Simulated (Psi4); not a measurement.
**CaF (SMILES [F][Ca]): UBLYP/def2-TZVPP**

What is the vertical ionisation energy of CaF at UBLYP/def2-TZVPP? The job is set up through a Python script.

Program for the calculation: Psi4 1.11.

17 further runs of the same task are left out: 17 that didn't finish.

**1. The structure to begin with**

CaF has 2 atoms, charge 0, and is taken as a doublet. As SMILES, `[F][Ca]`. The coordinates come from a PBE0-D4/def2-TZVP relaxation.

Bond lengths: F1–Ca2 1.950 Å.

**2. Energy and gradient at UBLYP/def2-TZVPP**

Contents of run.py:

```python
import psi4

psi4.set_memory('2200 MB')
psi4.set_num_threads(1)
psi4.set_output_file('psi4.out', False)

m = psi4.geometry("""
0 2
F      0.000000     0.000000    -0.048360
Ca     0.000000     0.000000     1.901310
symmetry c1
""")

options = {'basis': 'def2-TZVPP', 'reference': 'uks', 'puream': True, 'e_convergence': 1e-09, 'd_convergence': 1e-08, 'scf_type': 'pk', 'dft_radial_points': 99, 'dft_spherical_points': 590, 'maxiter': 100}
psi4.set_options(options)

e, wfn = psi4.gradient('blyp', molecule=m, return_wfn=True)
print('gradient / Eh bohr^-1')
print(e.np.round(6))
print(f'energy = {wfn.energy():.10f} Eh')
```

The run is started by

```sh
$ python run.py
```

psi4.out:

```text
[...]
  Running in c1 symmetry.
[...]
  Nuclear repulsion =   48.855394974841907
[...]
  Multiplicity = 2
[...]
  Nalpha       = 15
  Nbeta        = 14
[...]
    Number of basis functions: 67
[...]
   @UKS iter   1:  -777.35543450669718   -3.25598e-01   1.06693e-02 DIIS/ADIIS
[...]
   @UKS iter  12:  -777.53508732187925   -3.41061e-13   1.38709e-09 DIIS
[...]
   @S^2 Observed:                7.500771737E-01
[...]
    Orbital Energies [Eh]
    ---------------------
    Alpha Occupied:
       1A   -144.403191     2A    -24.183791     3A    -15.048708
       4A    -12.259135     5A    -12.259135     6A    -12.256162
       7A     -1.665044     8A     -1.019261     9A     -0.987807
      10A     -0.987807    11A     -0.911203    12A     -0.286763
      13A     -0.280489    14A     -0.280489    15A     -0.126637
    Alpha Virtual:
      16A     -0.054928    17A     -0.054928    18A     -0.043159
      19A     -0.043159    20A     -0.041253    21A      0.003361
      22A      0.003361    23A      0.037097    24A      0.047349
      25A      0.089909    26A      0.089909    27A      0.153747
[...]
  @UKS Final Energy:  -777.53508732187925
   => Energetics <=
    Nuclear Repulsion Energy =             48.8553949748419072
    One-Electron Energy =               -1165.8260323178828912
    Two-Electron Energy =                 386.0663049362170796
    DFT Exchange-Correlation Energy =     -46.6307549150552916
    Empirical Dispersion Energy =           0.0000000000000000
    VV10 Nonlocal Energy =                  0.0000000000000000
    Total Energy =                       -777.5350873218792458
[...]
 Multipole Moments:
 ------------------------------------------------------------------------------------
     Multipole            Electronic (a.u.)      Nuclear  (a.u.)        Total (a.u.)
 ------------------------------------------------------------------------------------
 L = 1.  Multiply by 2.5417464519 to convert [e a0] to [Debye]
 Dipole X            :         -0.0000000            0.0000000           -0.0000000
 Dipole Y            :         -0.0000000            0.0000000           -0.0000000
 Dipole Z            :         -0.0365517            1.2687987            1.2322470
 Magnitude           :                                                    1.2322470
[...]
  -Total Gradient:
     Atom            X                  Y                   Z
    ------   -----------------  -----------------  -----------------
       1       -0.000000000000    -0.000000000000     0.005388484135
       2        0.000000000000    -0.000000000000    -0.005388384214
[...]
```

Standard output:

```text
gradient / Eh bohr^-1
[[-0.       -0.        0.005388]
 [ 0.       -0.       -0.005388]]
energy = -777.5350873219 Eh
```

Wall time 20 s (1 thread of Intel Xeon at 2.50GHz (Skylake/Cascade Lake), shared host); peak memory 0.46 GiB.

**3. The singlet cation at the same level**

Contents of caf.xyz:

```xyz
2
CaF
F      0.000000     0.000000    -0.048360
Ca     0.000000     0.000000     1.901310
```

Contents of calc.py:

```python
import psi4

psi4.set_memory('2200 MB')
psi4.set_num_threads(1)
psi4.set_output_file('caf.out', False)

with open('caf.xyz') as f:
    atoms = ''.join(f.readlines()[2:])
geom = psi4.geometry('1 1\n' + atoms + 'symmetry c1\nno_reorient\nno_com')

options = {'basis': 'def2-TZVPP', 'reference': 'rks', 'puream': True, 'e_convergence': 1e-09, 'd_convergence': 1e-08, 'scf_type': 'pk', 'dft_radial_points': 99, 'dft_spherical_points': 590}
psi4.set_options(options)

E, wfn = psi4.gradient("blyp", return_wfn=True)
psi4.oeprop(wfn, "WIBERG_LOWDIN_INDICES", "QUADRUPOLE", "MAYER_INDICES", title="BLYP")
print('gradient / Eh bohr^-1')
print(E.np.round(6))
print(f'energy = {wfn.energy():.10f} Eh')
```

The run is started by

```sh
$ python calc.py
```

caf.out:

```text
[...]
  Running in c1 symmetry.
[...]
  Nuclear repulsion =   48.855394974841893
[...]
  Multiplicity = 1
[...]
  Nalpha       = 14
  Nbeta        = 14
[...]
    Number of basis functions: 67
[...]
   @RKS iter   1:  -777.14319375791274   -1.13357e-01   1.05725e-02 ADIIS/DIIS
[...]
   @RKS iter  11:  -777.31988708439997   -8.98126e-12   2.37332e-09 DIIS
[...]
    Orbital Energies [Eh]
    ---------------------
    Doubly Occupied:
       1A   -144.660333     2A    -24.387294     3A    -15.301970
       4A    -12.512546     5A    -12.512546     6A    -12.510255
       7A     -1.913480     8A     -1.251288     9A     -1.235866
      10A     -1.235866    11A     -1.123042    12A     -0.486015
      13A     -0.476747    14A     -0.476747
[...]
  @RKS Final Energy:  -777.31988708439997
   => Energetics <=
    Nuclear Repulsion Energy =             48.8553949748418930
    One-Electron Energy =               -1159.1097903484533163
    Two-Electron Energy =                 379.4057355441063919
    DFT Exchange-Correlation Energy =     -46.4712272548948988
    Empirical Dispersion Energy =           0.0000000000000000
    VV10 Nonlocal Energy =                  0.0000000000000000
    Total Energy =                       -777.3198870843999657
[...]
  -Total Gradient:
     Atom            X                  Y                   Z
    ------   -----------------  -----------------  -----------------
       1       -0.000000000000    -0.000000000000    -0.021656436248
       2        0.000000000000    -0.000000000000     0.021656936561
[...]
 Multipole Moments:
 ------------------------------------------------------------------------------------
     Multipole            Electronic (a.u.)      Nuclear  (a.u.)        Total (a.u.)
 ------------------------------------------------------------------------------------
 L = 1.  Multiply by 2.5417464519 to convert [e a0] to [Debye]
 Dipole X            :          0.0000000            0.0000000            0.0000000
 Dipole Y            :         -0.0000000            0.0000000           -0.0000000
 Dipole Z            :        -65.3465968           71.0366192            5.6900224
 Magnitude           :                                                    5.6900224
 L = 2.  Multiply by 1.3450342976 to convert [e a0^2] to [Debye ang]
 Quadrupole XX       :        -10.2141301            0.0000000          -10.2141301
 Quadrupole XY       :          0.0000000            0.0000000            0.0000000
[...]
```

The script printed:

```text
gradient / Eh bohr^-1
[[-0.       -0.       -0.021656]
 [ 0.       -0.        0.021657]]
energy = -777.3198870844 Eh
```

It took 15 s on 1 thread of Intel Xeon at 2.50GHz (Skylake/Cascade Lake), shared host; peak memory 0.45 GiB.

**4. What came out**

Level: UBLYP/def2-TZVPP.

| quantity | value |
| --- | --- |
| doublet CaF: total energy | -777.53509 Eh |
| doublet CaF: dipole moment | 3.13 D |
| doublet CaF: HOMO energy (highest over α and β) | -3.45 eV |
| doublet CaF: LUMO energy (lowest over α and β) | -2.67 eV |
| doublet CaF: ⟨S²⟩ | 0.750 |
| doublet CaF: largest force on an atom | 0.277 eV/Å |
| singlet cation: total energy | -777.31989 Eh |
| singlet cation: HOMO energy | -12.97 eV |
| singlet cation: LUMO energy | -8.21 eV |
| singlet cation: HOMO–LUMO gap | 4.76 eV |
| singlet cation: largest force on an atom | 1.114 eV/Å |
| vertical ionisation energy (to the singlet cation) | 5.856 eV |

Removing an electron at fixed nuclei costs 5.86 eV (565 kJ/mol). The largest force (doublet CaF) is 0.28 eV/Å: the shape isn't a stationary point for this species at this level. 
